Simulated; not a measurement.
**ClF₂H₆NSi₂ (built from SMILES F[Si](F)([SiH3])Cl.N): search for a transition state**

Is there a first-order saddle for this four-centre ligand exchange, which should form Si1–N7, Si2–H6 and break Si1–Si2, H6–N7, and which two structures does it connect?

Program: an electronic-structure code, Gaussian basis. Level of theory: PBE0-D4, def2-SVP first, then def2-TZVP. These are calculated values, not measurements.

152 further runs of the same task are left out: 152 set aside as unsound or not needed.

### 1 The starting structure

The guess: 12 atoms, charge 0, spin multiplicity 1.

Atoms are counted from 1 here; the program's logs count them from 0.

Bond lengths: Si1–F3 1.623 Å, Si1–F4 1.635 Å, Si1–Cl5 2.010 Å, Si1–N7 1.899 Å, Si2–H8 1.475 Å, Si2–H9 1.464 Å, Si2–H10 1.460 Å, N7–H11 1.018 Å, N7–H12 1.021 Å. Angles: F3–Si1–F4 90.1°, F3–Si1–Cl5 111.7°, F3–Si1–N7 90.7°, F4–Si1–Cl5 102.1°, F4–Si1–N7 157.6°, Cl5–Si1–N7 98.4°, H8–Si2–H9 105.9°, H8–Si2–H10 104.3°, H9–Si2–H10 108.2°, Si1–N7–H11 113.5°, Si1–N7–H12 117.3°, H11–N7–H12 105.8°.

Coordinates:

```
Si   -0.8636    0.2127   -0.7040
Si    0.3651   -1.0921    1.2830
F    -0.9500    0.2333   -2.3249
F    -1.8904   -1.0587   -0.6622
Cl   -1.9718    1.6744    0.1168
H     0.9963    0.3509    0.3084
N     0.8024    1.1231   -0.7572
H     1.4317   -0.7715    2.2502
H     0.7388   -2.3761    0.6864
H    -0.8197   -1.3003    2.1103
H     1.3831    0.8601   -1.5505
H     0.7781    2.1442   -0.7565
```

Distances that are to change: Si1–N7 1.90 Å, Si2–H6 1.85 Å, Si1–Si2 2.68 Å, H6–N7 1.33 Å.

### 2 Relaxing the guess with the reacting distances held

File hold/in.yaml:

```yaml
crystal:
  periodic: [false, false, false]
  atoms:
    - {symbol: Si, position_ang: [-0.863600, 0.212700, -0.704000]}
    - {symbol: Si, position_ang: [0.365100, -1.092100, 1.283000]}
    - {symbol: F, position_ang: [-0.950000, 0.233300, -2.324900]}
    - {symbol: F, position_ang: [-1.890400, -1.058700, -0.662200]}
    - {symbol: Cl, position_ang: [-1.971800, 1.674400, 0.116800]}
    - {symbol: H, position_ang: [0.996300, 0.350900, 0.308400]}
    - {symbol: N, position_ang: [0.802400, 1.123100, -0.757200]}
    - {symbol: H, position_ang: [1.431700, -0.771500, 2.250200]}
    - {symbol: H, position_ang: [0.738800, -2.376100, 0.686400]}
    - {symbol: H, position_ang: [-0.819700, -1.300300, 2.110300]}
    - {symbol: H, position_ang: [1.383100, 0.860100, -1.550500]}
    - {symbol: H, position_ang: [0.778100, 2.144200, -0.756500]}
basis:
  gaussian: {orbitals: def2-SVP}
hamiltonian: {xc: pbe0, dispersion: d4}
relax: {f_tol: 0.04, max_steps: 150, escape_saddle: false, constraints: [{distance: [0, 6]}, {distance: [1, 5]}, {distance: [0, 1]}, {distance: [5, 6]}]}
```

The run is started by

```sh
$ dft run in.yaml --threads 5 --pin off --events-out ev --progress --plain --max-ram 66560MiB --backend cpu
```

The runs that follow: A starting Hessian; Saddle search in the small basis; Saddle search in triple zeta; Vibrations at the point found; Relaxing after a step of 0.30 Å one way along the mode; Relaxing after a step of 0.30 Å the other way along the mode.

Q: Predict the outcome of this session. Wanted: imaginary mode; barrier from the start side; barrier from the end side; energy of the step; pairs that change; zero-point energy at the saddle.

**Answer**, as computed:

| quantity | value |
| --- | --- |
| imaginary mode | 1164i cm⁻¹ |
| barrier from the start side | 182.3 kJ/mol |
| barrier from the end side | 227.0 kJ/mol |
| energy of the step | -44.7 kJ/mol |
| pairs that change | Si1–N7 formed, Si2–H6 formed, Si1–Si2 broken, H6–N7 broken |
| zero-point energy at the saddle | 1.765 eV |

In words: The point has a single imaginary mode (1164i cm⁻¹), as a transition state must. The two relaxations end on the structures that were planned. At PBE0-D4/def2-TZVP the electronic barrier is 182.3 kJ/mol, about 74 kT at 298 K, and the step runs 44.7 kJ/mol downhill. The barrier is thin enough for tunnelling; the leading (Wigner) term alone is a factor of 2.3 at 298 K. A step off the saddle overshot and began above it in energy, so the link to its end is likely but not proven.

Timing: 160 of the runs behind this (inputs of 4 to 12 atoms) needed 0.2 s to 2.6 min of wall time each (median 4.1 s), on 5 threads of AMD EPYC 7R13, plus one NVIDIA H100 GPU for 64 of the runs. For example: PBE0-D4/def2-SVP (5 runs, 12 atoms), 1.2 s to 2.4 min each on 5 threads; PBE0-D4/def2-TZVP relaxation (4 runs, 4 to 8 atoms), 1.3 to 35 s each on 5 threads, plus one NVIDIA H100 GPU for 2 of the runs; PBE0-D4/def2-TZVP (2 runs, 12 atoms), 71 to 95 s each on one NVIDIA H100 GPU, with 5 threads; PBE0-D4/def2-TZVP vibrational analysis (7 runs, 4 to 12 atoms), 4.4 s to 2.6 min each on 5 threads, plus one NVIDIA H100 GPU for 5 of the runs. This isn't a like-for-like benchmark. The hosts and some GPUs were shared with other jobs. The program was a development build.
